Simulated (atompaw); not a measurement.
**A PAW (atompaw) potential for zinc, from input to tests**

Task: generate the file, and judge it by its logarithmic derivatives, its ghosts and its cutoff.

Program: atompaw 4.2.0.5. Reference atom: PBEsol, scalar-relativistic, spherical and spin-unpolarised. All values are calculated.

### Step 1. The design

Typed settings, in words:

```json
{
  "element": "zinc (Zn, Z = 30)",
  "type": "PAW",
  "frozen core": "[Ne]",
  "valence charge": "20",
  "reference configuration": "3s2 3p6 3d10 4s2 4p0",
  "partial waves": "3s (bound): rc 0.70 bohr; 4s (bound): rc 1.40 bohr; 3p (bound): rc 0.75 bohr; 4p (bound, empty): rc 1.05 bohr; 3d (bound): rc 1.40 bohr; 3d channel at 0.95 Ry: rc 1.40 bohr",
  "local potential": "ultrasoft scheme with l = 3 at 0 Ry, radius 1.10 bohr",
  "core correction": "smooth core density matched at 0.95 bohr",
  "augmentation charge": "besselshape compensation charge, radius 1.10 bohr; PAW radius 1.40 bohr; waves and projectors: custom polynom vanderbiltortho"
}
```

An earlier all-electron run gives the scale for the radii.

All-electron outer shells of the reference configuration (PBEsol, scalar-relativistic, ld1.x):

```tsv
shell	level (eV)	outermost node (bohr)	outermost maximum (bohr)
2s	-1157.28	0.07	0.19
2p	-1003.46	–	0.15
3s	-128.92	0.28	0.59
3p	-83.26	0.25	0.59
3d	-10.17	–	0.56
4s	-6.00	0.85	2.09
4p	-1.07	0.92	3.04
```

### Step 2. Generation

Contents of Zn.input:

```
Zn 30
GGA-PBESOL scalarrelativistic loggrid 1500 logderivrange -11 5 401
4 4 3 0 0 0
4 1 0
0 0 0
c
c
v
v
c
v
v
v
2
1.40 1.10 1.10 0.95
n
n
y
0.95
n
custom polynom vanderbiltortho besselshape
3 0 ultrasoft
0.70
1.40
0.75
1.05
1.40
1.40
PWSCFOUT
UPFDX 0.0125d0 UPFXMIN -7.d0 UPFZMESH 30.d0
END
```

Launch:

```sh
atompaw < Zn.input > Zn.log
```

The output, the file Zn (summary file):

```text
 Completed calculations for Zn (AE)

 Exchange-correlation type: GGA, Perdew-Burke-Ernzerhof modified (PBEsol)

 Radial integration grid is logarithmic 
 r0 =   2.7940573E-04 h =   8.3821719E-03   n =      1500 rmax =   8.0000000E+01

 Scalar relativistic calculation

 AEatom converged in  44 iterations
   nz     =  30.00
   delta  =       1.273166012635E-17

 All Electron Orbital energies:         
  n  l      occupancy      energy
  1  0      2.0000000E+00 -6.9950447E+02
  2  0      2.0000000E+00 -8.5058369E+01
  3  0      2.0000000E+00 -9.4756721E+00
  4  0      2.0000000E+00 -4.4086323E-01
  2  1      6.0000000E+00 -7.3753320E+01
  3  1      6.0000000E+00 -6.1192042E+00
  4  1      0.0000000E+00 -7.9042663E-02
  3  2      1.0000000E+01 -7.4739598E-01

 Total energy
   Total                    :    -3589.20172691634798

 ---
 Completed calculations for Zn (SC)

 Exchange-correlation type: GGA, Perdew-Burke-Ernzerhof modified (PBEsol)

 Radial integration grid is logarithmic 
 r0 =   2.7940573E-04 h =   8.3821719E-03   n =      1500 rmax =   8.0000000E+01

 Scalar relativistic calculation

 SCatom converged in   1 iterations
   nz     =  30.00
   delta  =       9.393904242798E-18

 Valence Electron Orbital energies:         
  n  l      occupancy      energy
   3  0      2.0000000E+00 -9.4756721E+00
   4  0      2.0000000E+00 -4.4086323E-01
   3  1      6.0000000E+00 -6.1192042E+00
   4  1      0.0000000E+00 -7.9042663E-02
   3  2      1.0000000E+01 -7.4739598E-01

 Total energy
   Total                    :    -3589.20172691592870
   Valence                  :     -546.99808921355486

 PAW parameters: 
       lmax =            2
         rc =    1.4072321004069988     
        irc =         1018
   rc_shape =    1.1035001717456321     
    rc_vloc =    1.1035001717456321     
    rc_core =   0.95690745194267701     
   Vloc: Non norm-conserving form with l= 3;e=   0.0000E+00
   Projector type: polynomial pseudization + Vanderbilt ortho.
   Bessel compensation charge shape zeroed at   1.1035E+00

 Number of basis functions     6
 No.   n  nodes  l      Energy         Cp coeff         Occ
  1    3    2    0   -0.9475672E+01  0.4032722E+00  0.2000000E+01
  2    4    3    0   -0.4408632E+00  0.7393128E+01  0.2000000E+01
  3    3    1    1   -0.6119204E+01  0.1421784E+01  0.6000000E+01
  4    4    2    1   -0.7904266E-01  0.1286846E+03  0.0000000E+00
  5    3    0    2   -0.7473960E+00 -0.1558607E+02  0.1000000E+02
  6  999    1    2    0.9500000E+00 -0.2041324E+01  0.0000000E+00

 Eigenvalues of overlap operator (in the basis of projectors):
    1        8.21304134E-01
    2        1.01589463E+00
    3        1.44407434E+00
    4        1.60425504E+02
    5        7.01053107E+02
    6        2.30639090E+04

 Orbital leakage outside PAW augmentation regions
   orb  is_core?  %out_of_sphere
   1 0    T          -0.00
   2 0    T           0.00
   3 0    F           1.29
   4 0    F          91.75
   2 1    T           0.00
   3 1    F           2.63
   4 1    F          98.05
   3 2    F          14.90

 Summary of PAW energies
   Total valence energy     :   -546.99810969521729
   Smooth energy            :    169.67315756041634
   One center               :   -716.67126725563367
   Smooth kinetic           :    120.78969384525587
   Vloc energy              :     -1.30290785412026
   Smooth exch-corr         :    -25.05334483215372
   One-center xc            :   -115.08124183561446
```

Wall time 5.3 s (1 thread, shared host).

All-electron and pseudo partial waves u(r) = r·R(r), from the program's wave files:

| r (bohr) | 3s AE | 3s PS |
| --- | --- | --- |
| 0.054 | 0.1597 | 0.1400 |
| 0.108 | -0.5251 | 0.2842 |
| 0.162 | -0.7214 | 0.4355 |
| 0.215 | -0.4943 | 0.5911 |
| 0.269 | -0.0677 | 0.7540 |
| 0.323 | 0.3838 | 0.9148 |
| 0.377 | 0.7688 | 1.0645 |
| 0.431 | 1.0534 | 1.1924 |
| 0.485 | 1.2356 | 1.2879 |
| 0.538 | 1.3281 | 1.3426 |
| 0.592 | 1.3532 | 1.3554 |
| 0.646 | 1.3270 | 1.3271 |
| 0.700 | 1.2661 | 1.2661 |
| 0.754 | 1.1832 | 1.1832 |
| 0.808 | 1.0885 | 1.0885 |
| 0.862 | 0.9892 | 0.9892 |
| 0.915 | 0.8919 | 0.8919 |
| 0.969 | 0.7962 | 0.7962 |
| 1.023 | 0.7062 | 0.7062 |
| 1.077 | 0.6230 | 0.6230 |
| 1.131 | 0.5470 | 0.5470 |
| 1.185 | 0.4786 | 0.4786 |
| 1.238 | 0.4183 | 0.4183 |
| 1.292 | 0.3638 | 0.3638 |
| 1.346 | 0.3155 | 0.3155 |
| 1.400 | 0.2731 | 0.2731 |

### Step 3. Logarithmic derivatives

Taken from the files of the generation run. The phase is arctan(r·u′/u) with u = r·R, unwrapped, with energies in Ry. A pole is an energy at which the radial function vanishes at the test radius. The pseudo phase is shifted by a multiple of π to meet the all-electron one at the reference energy. Levels narrower than the energy grid can be missing from the poles. The last column is the largest difference on the grid between −1 and +1 Ry.

| channel | radius (bohr) | reference (Ry) | poles AE | poles PS | energies with phases within 0.05 rad (Ry) | largest difference near zero (rad) |
| --- | --- | --- | --- | --- | --- | --- |
| s | 1.41 | -0.44 | -9.07 | -9.08 | below 2.1 | 0.007 |
| p | 1.41 | -0.08 | -5.54 | -5.54 | the whole range | 0.000 |
| d | 1.41 | -0.75 | 0.32 | 0.32 | the whole range | 0.000 |

Phases (rad) along the scan:

| E (Ry) | s AE | s PS | p AE | p PS |
| --- | --- | --- | --- | --- |
| -11.00 | 1.209 | 1.205 | 1.317 | 1.317 |
| -10.52 | 1.108 | 1.102 | 1.306 | 1.307 |
| -10.04 | 0.695 | 0.684 | 1.294 | 1.294 |
| -9.56 | -1.182 | -1.182 | 1.278 | 1.278 |
| -9.08 | -1.569 | -1.569 | 1.257 | 1.257 |
| -8.60 | -1.668 | -1.670 | 1.228 | 1.228 |
| -8.12 | -1.716 | -1.718 | 1.186 | 1.186 |
| -7.64 | -1.746 | -1.749 | 1.111 | 1.111 |
| -7.16 | -1.769 | -1.772 | 0.942 | 0.942 |
| -6.68 | -1.789 | -1.791 | 0.268 | 0.268 |
| -6.20 | -1.806 | -1.809 | -1.154 | -1.154 |
| -5.72 | -1.823 | -1.825 | -1.514 | -1.514 |
| -5.24 | -1.839 | -1.842 | -1.634 | -1.634 |
| -4.76 | -1.857 | -1.859 | -1.696 | -1.696 |
| -4.28 | -1.875 | -1.877 | -1.736 | -1.736 |
| -3.80 | -1.895 | -1.897 | -1.767 | -1.767 |
| -3.32 | -1.917 | -1.919 | -1.793 | -1.793 |
| -2.84 | -1.942 | -1.943 | -1.817 | -1.817 |
| -2.36 | -1.970 | -1.972 | -1.841 | -1.841 |
| -1.88 | -2.003 | -2.004 | -1.865 | -1.865 |
| -1.40 | -2.042 | -2.043 | -1.890 | -1.890 |
| -0.92 | -2.090 | -2.090 | -1.917 | -1.917 |
| -0.44 | -2.149 | -2.149 | -1.948 | -1.948 |
| 0.04 | -2.223 | -2.223 | -1.983 | -1.983 |
| 0.52 | -2.319 | -2.321 | -2.024 | -2.024 |
| 1.00 | -2.446 | -2.453 | -2.074 | -2.074 |
| 1.48 | -2.615 | -2.632 | -2.135 | -2.135 |
| 1.96 | -2.836 | -2.875 | -2.212 | -2.212 |
| 2.44 | -3.108 | -3.179 | -2.313 | -2.313 |
| 2.92 | -3.400 | -3.503 | -2.447 | -2.446 |
| 3.40 | -3.670 | -3.791 | -2.626 | -2.625 |
| 3.88 | -3.888 | -4.015 | -2.862 | -2.861 |
| 4.36 | -4.055 | -4.180 | -3.148 | -3.146 |
| 4.84 | -4.179 | -4.302 | -3.449 | -3.446 |

### Step 4. Cutoff and ghost test in a Bessel basis

A separate test, outside the generator: the pseudo-atom's Hamiltonian at the reference potential is diagonalised in spherical Bessel functions j_l(qr) that vanish at 20 bohr, with q² up to the cutoff.

All-electron valence levels (Ry): 3s -9.4757, 4s -0.4409, 3p -6.1192, 4p -0.0790, 3d -0.7474. The lowest levels of each channel (Ry) by cutoff; the last column sums, over occupied levels, occupation times the distance from the level at 400 Ry. A positive value is a state of the box, at any cutoff.

| cutoff (Ry) | s #1 | s #2 | p #1 | p #2 | d #1 | f #1 | Σ f·Δε (mRy) |
| --- | --- | --- | --- | --- | --- | --- | --- |
| 8 | -6.2359 | -0.2832 | -0.2907 | 0.0325 | 0.0668 | 0.1146 | 49907.8 |
| 18 | -8.9589 | -0.4306 | -0.3341 | 0.0303 | 0.0659 | 0.1146 | 43897.0 |
| 30 | -9.1683 | -0.4406 | -1.4070 | -0.0106 | -0.5312 | 0.1146 | 31050.1 |
| 50 | -9.2436 | -0.4408 | -5.4918 | -0.0775 | -0.7446 | 0.1146 | 4256.5 |
| 80 | -9.4109 | -0.4409 | -6.0964 | -0.0789 | -0.7467 | 0.1146 | 273.1 |
| 120 | -9.4719 | -0.4409 | -6.1183 | -0.0790 | -0.7473 | 0.1146 | 13.8 |
| 140 | -9.4738 | -0.4409 | -6.1184 | -0.0790 | -0.7474 | 0.1146 | 8.8 |
| 180 | -9.4742 | -0.4409 | -6.1189 | -0.0790 | -0.7474 | 0.1146 | 4.6 |
| 230 | -9.4753 | -0.4409 | -6.1192 | -0.0790 | -0.7474 | 0.1146 | 0.8 |
| 300 | -9.4756 | -0.4409 | -6.1192 | -0.0790 | -0.7474 | 0.1146 | 0.2 |
| 400 | -9.4756 | -0.4409 | -6.1192 | -0.0790 | -0.7474 | 0.1146 | 0.0 |

The sum stays within 10 mRy from 140 Ry and within 1 mRy from 230 Ry. The sum leaves out empty levels, which can need more. Ghost test: no level below the all-electron spectrum of its channel (s, p, d, f tested).

### Step 5. Outcome

```
                                                quantity                                      value
               cutoffs for 10 and 1 mRy, occupied levels                          140 Ry and 230 Ry
                                            bound ghosts                                 none found
largest phase difference near zero energy, channels read                                  0.007 rad
         lowest eigenvalue of the overlap (Bessel basis)                                  0.421 (s)
        share of valence orbitals outside the PAW sphere  3s 1 %, 4s 92 %, 3p 3 %, 4p 98 %, 3d 15 %
                                                UPF file                                    written
```

**Reading.** By its cutoff, 140 Ry for the looser tolerance, it is very hard. The slowest level is 3s: taken alone it needs 200 Ry to come within 1 mRy, against 120 Ry for 3p. No bound ghost shows. Near zero energy the phases of the channels with partial waves agree within 0.007 rad.
